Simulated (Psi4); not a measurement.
**MP2/aug-cc-pVDZ (density fitting with cc-pvtz-jkfit, density fitting for correlation, sweep point 4) run of H2Se (hydrogen selenide)**

Aim: the vertical singlet–triplet gap of H2Se (hydrogen selenide) at MP2/aug-cc-pVDZ (density fitting with cc-pvtz-jkfit, density fitting for correlation, sweep point 4), from 2 runs. 

The calculation is run with Psi4 1.11.

4 further runs of the same task are left out: 2 for a known fault of the program, 2 set aside as unsound or not needed.

## 1. The molecule

H2Se has 3 atoms, charge 0, and is taken as a singlet. As SMILES, `[SeH2]`. The shape comes from GFN2-xTB, which is rough for such elements, and wasn't checked as a minimum.

Bond lengths: Se1–H2 1.438 Å, Se1–H3 1.438 Å. Angles: H2–Se1–H3 91.2°.

## 2. The energy at MP2/aug-cc-pVDZ (density fitting with cc-pvtz-jkfit, density fitting for correlation, sweep point 4)

input.inp reads:

```
memory 1.6 GB

molecule mol {
  0 1
  Se     0.549910    -0.269430     0.274820
  H      0.044450     1.070610     0.141020
  H     -0.594360    -0.801190    -0.415830
  units angstrom
  symmetry c1
}

set basis aug-cc-pVDZ
set reference rhf
set puream true
set scf_type df
set num_frozen_docc 9
set df_basis_scf cc-pvtz-jkfit

energy_value, wavefunction = energy('mp2', return_wfn=True)
```

The run is started by

```sh
psi4 -i input.inp -o input.out -n 1
```

input.out:

```text
[...]
  Running in c1 symmetry.
[...]
  Nuclear repulsion =   25.273568766473524
[...]
  Multiplicity = 1
[...]
  Nalpha       = 18
  Nbeta        = 18
[...]
    Number of basis functions: 54
[...]
   @DF-RHF iter   1: -2400.66474952589942   -2.64675e+00   1.61227e-02 DIIS/ADIIS
[...]
   @DF-RHF iter  10: -2400.97428128216461   -1.36424e-12   2.28555e-09 DIIS
[...]
    Orbital Energies [Eh]
    ---------------------
    Doubly Occupied:
       1A   -460.891999     2A    -60.690079     3A    -54.292632
       4A    -54.292168     5A    -54.291472     6A     -8.932085
       7A     -6.667088     8A     -6.664206     9A     -6.658310
      10A     -2.652288    11A     -2.649748    12A     -2.642794
      13A     -2.639383    14A     -2.638835    15A     -0.938661
      16A     -0.561424    17A     -0.480557    18A     -0.359402
[...]
  @DF-RHF Final Energy: -2400.97428128216461
   => Energetics <=
    Nuclear Repulsion Energy =             25.2735687664735238
    One-Electron Energy =               -3394.6094397279111945
    Two-Electron Energy =                 968.3615896792730382
    Total Energy =                      -2400.9742812821646112
[...]
 Multipole Moments:
 ------------------------------------------------------------------------------------
     Multipole            Electronic (a.u.)      Nuclear  (a.u.)        Total (a.u.)
 ------------------------------------------------------------------------------------
 L = 1.  Multiply by 2.5417464519 to convert [e a0] to [Debye]
 Dipole X            :          1.6365639           -1.9401519           -0.3035881
 Dipole Y            :         -0.7211163            0.8548884            0.1337721
 Dipole Z            :          0.0000000            0.0000000            0.0000000
 Magnitude           :                                                    0.3317540
[...]
```

It took 1.9 s on 1 thread of Intel Xeon 6975P-C (Granite Rapids), shared host; peak memory 0.27 GiB.

## 3. The triplet at the same level

calc.in reads:

```
memory 1600 MB

molecule {
  0 3
  Se     0.549910    -0.269430     0.274820
  H      0.044450     1.070610     0.141020
  H     -0.594360    -0.801190    -0.415830
  symmetry c1
}

set globals {
  reference uhf
  puream true
  scf_type df
  num_frozen_docc 9
  df_basis_scf cc-pvtz-jkfit
  maxiter 150
}

energy("mp2/aug-cc-pVDZ")
print_variables()
```

The run is started by

```sh
psi4 -i calc.in -o calc.out -n 1
```

calc.out:

```text
[...]
  Running in c1 symmetry.
[...]
  Nuclear repulsion =   25.273568766473524
[...]
  Multiplicity = 3
[...]
  Nalpha       = 19
  Nbeta        = 17
[...]
    Number of basis functions: 54
[...]
   @DF-UHF iter   1: -2400.60583212099300   -2.58783e+00   1.38451e-02 ADIIS/DIIS
[...]
   @DF-UHF iter  17: -2400.79159426146316    1.81899e-12   4.70460e-09 DIIS
[...]
   @S^2 Observed:                2.011274606E+00
[...]
    Orbital Energies [Eh]
    ---------------------
    Alpha Occupied:
       1A   -461.023446     2A    -60.821021     3A    -54.426368
       4A    -54.421504     5A    -54.421137     6A     -9.068102
       7A     -6.807420     8A     -6.794638     9A     -6.791778
      10A     -2.783110    11A     -2.781096    12A     -2.776657
      13A     -2.774446    14A     -2.771121    15A     -1.087936
      16A     -0.653517    17A     -0.590117    18A     -0.539022
      19A     -0.144704
    Alpha Virtual:
      20A      0.030804    21A      0.048344    22A      0.057423
      23A      0.064919    24A      0.098983    25A      0.139107
[...]
  @DF-UHF Final Energy: -2400.79159426146316
   => Energetics <=
    Nuclear Repulsion Energy =             25.2735687664735238
    One-Electron Energy =               -3390.1146995942717695
    Two-Electron Energy =                 964.0495365663349503
    Total Energy =                      -2400.7915942614631604
  UHF NO Occupations:
  HONO-2 :   17  A 1.9953792
  HONO-1 :   18  A 1.0000000
[...]
 Multipole Moments:
 ------------------------------------------------------------------------------------
     Multipole            Electronic (a.u.)      Nuclear  (a.u.)        Total (a.u.)
 ------------------------------------------------------------------------------------
 L = 1.  Multiply by 2.5417464519 to convert [e a0] to [Debye]
 Dipole X            :          2.5028454           -1.9401519            0.5626934
 Dipole Y            :         -1.1029079            0.8548884           -0.2480194
 Dipole Z            :          0.0000000            0.0000000            0.0000000
 Magnitude           :                                                    0.6149289
[...]
```

Run time: 2 s. Hardware: 1 thread of Intel Xeon 6975P-C (Granite Rapids), shared host; peak memory 0.27 GiB.

## 4. Results

At MP2/aug-cc-pVDZ (density fitting with cc-pvtz-jkfit, density fitting for correlation, sweep point 4), 9 core orbitals frozen:

```
                                                           quantity           value
                                              singlet: total energy  -2401.12983 Eh
                       singlet: HOMO energy (Hartree–Fock orbitals)        -9.78 eV
                       singlet: LUMO energy (Hartree–Fock orbitals)         0.95 eV
                     singlet: HOMO–LUMO gap (Hartree–Fock orbitals)        10.73 eV
               singlet: correlation energy (9 core orbitals frozen)      -155.6 mEh
                                              triplet: total energy  -2400.93230 Eh
triplet: HOMO energy (Hartree–Fock orbitals) (highest over α and β)        -3.94 eV
 triplet: LUMO energy (Hartree–Fock orbitals) (lowest over α and β)        -2.39 eV
               triplet: correlation energy (9 core orbitals frozen)      -140.7 mEh
                         triplet: ⟨S²⟩ of the reference determinant           2.011
                   vertical energy of the triplet above the singlet        5.375 eV
```

At this shape the triplet lies 5.38 eV (124 kcal/mol) above the singlet.
